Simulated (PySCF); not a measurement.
**Be2: from the state search to spectroscopic constants**

What are the lowest state that PBE0 finds, the bond length, vibrational wavenumber and bond energy of Be2, and how much do these hang on the method?

Program: PySCF 2.14.0. Level of theory: Be def2-TZVPP, no relativity. These are calculated values, not measurements.

### Step 1. The job

A driver script around PySCF takes these settings:

```json
{"atoms": "Be, Be", "charge": "0", "basis": "Be def2-TZVPP", "Hamiltonian": "no relativity", "basis functions": "38", "electrons treated": "8", "masses in u": "9.0122, 9.0122", "levels": "PBE0, PBE, r²SCAN, B2PLYP, r²SCANh, TPSSh, M06-2X, ωB97X, HF, MP2, SCS-MP2, CCSD, CCSD(T)", "grid": "80 radial by 434 angular points", "occupations": "held fixed by the projection of orbital angular momentum", "dissociation limit": "Be + Be, each in its ground configuration", "starting distance in angstrom": "1.920", "values of 2S to try": "0, 2"}
```

Run with:

```sh
OMP_NUM_THREADS=1 python dia.py task.json out
```

The job searches for the state first and then visits each distance with every level. Its results follow level by level.

### Step 2. Search for the lowest state

Unrestricted PBE0 solutions at 1.920 Å, counted from the lowest. The search isn't exhaustive.

```csv
2Ms+1,unpaired,term,E (eV),⟨S²⟩,⟨Lz²⟩
3,"σ ↑, π ↑",³Π,0.00,2.05,1.00
1,none,¹Σ⁺,0.07,0.00,0.00
3,σ ↑↑,³Σ⁺,0.11,2.00,0.00
1,"σ ↑, π ↓",not assigned,0.35,1.04,1.01
3,π ↑↑,³Σ⁻,1.42,2.00,0.00
1,π ↑↓,not assigned,1.56,1.01,2.02
```

6 of 10 solutions are listed, lowest first.

A term symbol stands only where ⟨S²⟩ and ⟨Lz²⟩ are near those of a pure state; g and u labels are left off.

The most promising solutions are followed along the bond (rough minima from three points):

```csv
2Ms+1,unpaired,R at minimum (Å),energy at minimum (eV)
1,none,2.52,0.00
3,σ ↑↑,2.15,0.47
3,"σ ↑, π ↑",2.02,0.54
1,"σ ↑, π ↓",2.01,0.91
3,π ↑↑,not bracketed,≤ 1.93
```

The search made 10 SCF attempts at the starting distance; with the short scans it took 8.2 s of wall time (1 thread, shared host).

### Step 3. The PBE0 curve of the state that the search chose

State followed: singlet, closed shell. The scan is laid around 2.524 Å.

The SCF at the reference distance, 2.524 Å, printed:

```text
******** <class 'pyscf.dft.uks_symm.SymAdaptedUKS'> ********
method = SymAdaptedUKS
initial guess = minao
damping factor = 0
level_shift factor = 0
DIIS = <class 'pyscf.scf.diis.CDIIS'>
diis_start_cycle = 1
diis_space = 10
diis_damp = 0
SCF conv_tol = 1e-09
SCF conv_tol_grad = None
SCF max_cycles = 60
direct_scf = False
max_memory 2100 MB (current use 291 MB)
number electrons alpha = 4  beta = 4
XC library pyscf.dft.libxc version 7.0.0
    S. Lehtola, C. Steigemann, M. J.T. Oliveira, and M. A.L. Marques.,  SoftwareX 7, 1–5 (2018)
XC functionals = PBE0
    C. Adamo and V. Barone.,  J. Chem. Phys. 110, 6158 (1999)
    M. Ernzerhof and G. E. Scuseria.,  J. Chem. Phys. 110, 5029 (1999)
small_rho_cutoff = 0
Overwritten attributes  get_occ get_k get_jk get_j get_hcore  of <class 'pyscf.dft.uks_symm.SymAdaptedUKS'>
Set gradient conv threshold to 3.16228e-05
init E= -29.2860344343724
cycle= 1 E= -29.2811961525954  delta_E= 0.00484  |g|= 0.003  |ddm|= 0.0332
cycle= 2 E= -29.2812103440159  delta_E= -1.42e-05  |g|= 0.00179  |ddm|= 0.0077
cycle= 3 E= -29.2812136690855  delta_E= -3.33e-06  |g|= 0.000159  |ddm|= 0.00325
cycle= 4 E= -29.2812137183083  delta_E= -4.92e-08  |g|= 1.32e-05  |ddm|= 0.000826
cycle= 5 E= -29.2812137184833  delta_E= -1.75e-10  |g|= 1.1e-05  |ddm|= 8.5e-05
Extra cycle  E= -29.2812137181888  delta_E= 2.94e-10  |g|= 1.63e-05  |ddm|= 6.6e-05
converged SCF energy = -29.2812137181888  <S^2> = 3.9968029e-15  2S+1 = 1
```

Points of the scan, energies from the lowest:

```csv
R (Å),E (eV),Mayer bond order,⟨S²⟩,HOMO (eV),LUMO (eV)
2.1706,0.1479,1.10,0.00,-4.98,-2.35
2.2716,0.0633,1.00,0.00,-5.06,-2.25
2.3726,0.0187,0.91,0.00,-5.15,-2.15
2.4483,0.0037,0.84,0.00,-5.22,-2.14
2.5240,0.0000,0.77,0.00,-5.28,-2.12
2.5997,0.0043,0.70,0.00,-5.35,-2.11
2.7007,0.0185,0.62,0.00,-5.43,-2.08
2.8269,0.0437,0.52,0.00,-5.53,-2.06
2.9783,0.0782,0.42,0.00,-5.65,-2.02
3.1802,0.1228,0.31,0.00,-5.79,-1.96
```

Fit: Re = 2.517 Å, ωe = 294.9 cm⁻¹, ωexe = 9.05 cm⁻¹, αe = 0.0200 cm⁻¹, Be = 0.5905 cm⁻¹, De = 0.278 eV.

Orbitals nearest the gap at 2.524 Å:

```csv
spin,orbital,ε (eV),filled,made of
both,σg,-8.20,yes,"s 90 %, p 10 %"
both,σu,-5.28,yes,"s 86 %, p 14 %"
both,σg,-2.12,no,"p 84 %, s 16 %"
both,πu,-2.03,no,p 99 %
both,πu,-2.03,no,p 99 %
```

Polarisability there: 160.6 bohr³ along the bond, 65.2 across it. Without diffuse functions these come out too small, above all across the bond.

### Step 4. Fields at the reference distance

Orbitals, density, ELF and potential are computed afterwards from the orbital file.

Frontier orbitals at PBE0, with the share of their density that lies nearest to each atom:

```csv
orbital,energy (eV),lies on
HOMO,-5.28,"Be1, Be2 about 50 % each"
LUMO,-2.12,"Be1, Be2 about 50 % each"
```

ELF in a plane through or near 2 of the atoms.

Ten even steps from ' ' (0.00) to '@' (1.00):
```
            ........                ........            
      ..::==****++--..            ..--++****==::..      
    ..==##%%@@@@%%**==..        ..==**%%@@@@%%##==..    
  ..==%%@@@@@@@@@@%%**==::....::==**%%@@@@@@@@@@%%==..  
  ::**@@@@@@@@@@@@@@##++--::::--++##@@@@@@@@@@@@@@**::  
..++%%@@@@@@@@@@@@@@%%##++====++##%%@@@@@@@@@@@@@@%%++..
::##@@@@@@@@@@@@@@%%%%%%%%####%%%%%%%%@@@@@@@@@@@@@@##--
==%%@@@@@@@@@@%%--..--%%@@%%%%@@##--::--%%@@@@@@@@@@%%==
++@@@@@@@@@@@@::..--..--@@@@@@@@==  ::..::@@@@@@@@@@@@++
**@@@@@@@@@@%%  **@@++  @@@@@@@@::##@@%%..%%@@@@@@@@@@**
**@@@@@@@@@@%%  **@@++  @@@@@@@@::##@@%%..%%@@@@@@@@@@**
++@@@@@@@@@@@@::..--  --@@@@@@@@==  ::..::@@@@@@@@@@@@++
==%%@@@@@@@@@@%%--::--%%@@%%%%@@##--::--##@@@@@@@@@@%%==
::##@@@@@@@@@@@@@@%%%%%%%%####%%%%%%%%@@@@@@@@@@@@@@##--
..++%%@@@@@@@@@@@@@@%%##++====++##%%@@@@@@@@@@@@@@%%++..
  ::**@@@@@@@@@@@@@@##++--::::--++##@@@@@@@@@@@@@@**::  
  ..==%%@@@@@@@@@@%%**==::....::==**%%@@@@@@@@@@%%==..  
    ..==##%%@@@@%%**==..        ..==**%%@@@@%%##==..    
      ..::==****++--..            ..--++****==::..      
            ........                ........            
```
The map spans 7.7 Å across and 5.2 Å up, centred on the molecule. Atoms in the plane (x, y in Å): Be1 (-1.3, 0.0), Be2 (1.3, 0.0).

On the surface of density 0.002 e/bohr³ the electrostatic potential runs from -0.02 to 0.75 V.

### Step 5. Excited determinants

State 2: ³Σu⁺ (triplet), unpaired electrons σ ↑↑, an excited solution.

The SCF at the reference distance, 2.524 Å, printed:

```text
[... 13 set-up lines left out, the same as in an earlier log ...]
max_memory 2100 MB (current use 333 MB)
number electrons alpha = 5  beta = 3
[... 7 set-up lines left out, the same as in an earlier log ...]
init E= -29.2612118351345
cycle= 1 E= -29.2529302385107  delta_E= 0.00828  |g|= 0.00471  |ddm|= 0.0261
cycle= 2 E= -29.2529708232104  delta_E= -4.06e-05  |g|= 0.00166  |ddm|= 0.0136
cycle= 3 E= -29.2529732744559  delta_E= -2.45e-06  |g|= 0.000211  |ddm|= 0.0025
cycle= 4 E= -29.2529734167604  delta_E= -1.42e-07  |g|= 4.85e-05  |ddm|= 0.00064
cycle= 5 E= -29.2529734281392  delta_E= -1.14e-08  |g|= 5.63e-06  |ddm|= 0.000224
cycle= 6 E= -29.2529734282756  delta_E= -1.36e-10  |g|= 5.74e-07  |ddm|= 3.61e-05
Extra cycle  E= -29.2529734282764  delta_E= -8.1e-13  |g|= 1.47e-07  |ddm|= 2.44e-06
converged SCF energy = -29.2529734282764  <S^2> = 2.0022751  2S+1 = 3.0015164
```

No constants are quoted: the lowest point is the short end of the scan.

State 3: Ms = 0 determinant of mixed spin (⟨S²⟩ = 1.08), unpaired electrons σ ↑, π ↓, an excited solution.

The SCF at the reference distance, 2.524 Å, printed:

```text
[... 13 set-up lines left out, the same as in an earlier log ...]
max_memory 2100 MB (current use 303 MB)
[... 8 set-up lines left out, the same as in an earlier log ...]
init E= -29.2373513606772
cycle= 1 E= -29.2258109974306  delta_E= 0.0115  |g|= 0.00517  |ddm|= 0.0274
cycle= 2 E= -29.2258597534496  delta_E= -4.88e-05  |g|= 0.00301  |ddm|= 0.0189
cycle= 3 E= -29.2258703705688  delta_E= -1.06e-05  |g|= 0.000212  |ddm|= 0.00458
cycle= 4 E= -29.2258704535427  delta_E= -8.3e-08  |g|= 4.43e-05  |ddm|= 0.000687
cycle= 5 E= -29.2258704616094  delta_E= -8.07e-09  |g|= 1.55e-05  |ddm|= 0.000181
cycle= 6 E= -29.2258704630091  delta_E= -1.4e-09  |g|= 5.49e-06  |ddm|= 6.66e-05
cycle= 7 E= -29.2258704632134  delta_E= -2.04e-10  |g|= 1.14e-06  |ddm|= 2.95e-05
Extra cycle  E= -29.225870463216  delta_E= -2.59e-12  |g|= 1.15e-06  |ddm|= 4.86e-06
converged SCF energy = -29.225870463216  <S^2> = 1.0779448  2S+1 = 2.3047297
```

No constants are quoted: the lowest point is the short end of the scan.

Energy (eV) from the lowest point of the lowest state:

```csv
R (Å),lowest,state 2,state 3
2.171,0.148,0.477,0.990
2.272,0.063,0.515,1.107
2.373,0.019,0.595,1.254
2.448,0.004,0.676,1.376
2.524,0.000,0.768,1.506
2.600,0.004,0.870,1.639
2.701,0.018,1.014,1.819
2.827,0.044,1.202,2.042
2.978,0.078,1.429,2.298
3.180,0.123,1.721,2.615
```

### Step 6. PBE

Output of the SCF at 2.524 Å:

```text
[... 17 set-up lines left out, the same as in an earlier log ...]
XC functionals = PBE
    J. P. Perdew, K. Burke, and M. Ernzerhof.,  Phys. Rev. Lett. 77, 3865 (1996)
    J. P. Perdew, K. Burke, and M. Ernzerhof.,  Phys. Rev. Lett. 78, 1396 (1997)
    J. P. Perdew, K. Burke, and M. Ernzerhof.,  Phys. Rev. Lett. 77, 3865 (1996)
    J. P. Perdew, K. Burke, and M. Ernzerhof.,  Phys. Rev. Lett. 78, 1396 (1997)
[... 2 set-up lines left out, the same as in an earlier log ...]
init E= -29.270996296989
cycle= 1 E= -29.2716021170744  delta_E= -0.000606  |g|= 0.00324  |ddm|= 0.089
cycle= 2 E= -29.271603885588  delta_E= -1.77e-06  |g|= 0.00286  |ddm|= 0.0145
cycle= 3 E= -29.2716170493467  delta_E= -1.32e-05  |g|= 0.000406  |ddm|= 0.0064
cycle= 4 E= -29.2716157380879  delta_E= 1.31e-06  |g|= 0.000858  |ddm|= 0.00282
cycle= 5 E= -29.2716173504267  delta_E= -1.61e-06  |g|= 1.11e-05  |ddm|= 0.00203
cycle= 6 E= -29.2716173505873  delta_E= -1.61e-10  |g|= 2.1e-06  |ddm|= 4.14e-05
Extra cycle  E= -29.2716173505882  delta_E= -8.03e-13  |g|= 1.73e-06  |ddm|= 7.99e-06
converged SCF energy = -29.2716173505882  <S^2> = 8.8817842e-16  2S+1 = 1
```

Re = 2.444 Å, ωe = 347 cm⁻¹, ωexe = 7.93 cm⁻¹, αe = 0.0167 cm⁻¹, Be = 0.6265 cm⁻¹, De = 0.417 eV.

### Step 7. r²SCAN

Log of the SCF at 2.524 Å:

```text
[... 17 set-up lines left out, the same as in an earlier log ...]
XC functionals = R2SCAN
    J. W. Furness, A. D. Kaplan, J. Ning, J. P. Perdew, and J. Sun.,  J. Phys. Chem. Lett. 11, 8208-8215 (2020)
    J. W. Furness, A. D. Kaplan, J. Ning, J. P. Perdew, and J. Sun.,  J. Phys. Chem. Lett. 11, 9248-9248 (2020)
    J. W. Furness, A. D. Kaplan, J. Ning, J. P. Perdew, and J. Sun.,  J. Phys. Chem. Lett. 11, 8208-8215 (2020)
    J. W. Furness, A. D. Kaplan, J. Ning, J. P. Perdew, and J. Sun.,  J. Phys. Chem. Lett. 11, 9248-9248 (2020)
[... 2 set-up lines left out, the same as in an earlier log ...]
init E= -29.3083125186076
cycle= 1 E= -29.3087410782592  delta_E= -0.000429  |g|= 0.00177  |ddm|= 0.0677
cycle= 2 E= -29.3087432249415  delta_E= -2.15e-06  |g|= 0.000658  |ddm|= 0.0109
cycle= 3 E= -29.308743532948  delta_E= -3.08e-07  |g|= 0.000458  |ddm|= 0.00323
cycle= 4 E= -29.3087435308047  delta_E= 2.14e-09  |g|= 0.000423  |ddm|= 0.00204
cycle= 5 E= -29.3087439259767  delta_E= -3.95e-07  |g|= 3.89e-05  |ddm|= 0.00115
cycle= 6 E= -29.3087439294602  delta_E= -3.48e-09  |g|= 1.36e-06  |ddm|= 0.000371
cycle= 7 E= -29.3087439294653  delta_E= -5.1e-12  |g|= 1.91e-07  |ddm|= 3.01e-05
Extra cycle  E= -29.3087439294654  delta_E= -4.26e-14  |g|= 1.37e-07  |ddm|= 1.03e-06
converged SCF energy = -29.3087439294654  <S^2> = 4.8849813e-15  2S+1 = 1
```

Re = 2.488 Å, ωe = 327 cm⁻¹, ωexe = 8.00 cm⁻¹, αe = 0.0170 cm⁻¹, Be = 0.6043 cm⁻¹, De = 0.353 eV.

(Continued in part 2 of 2.)
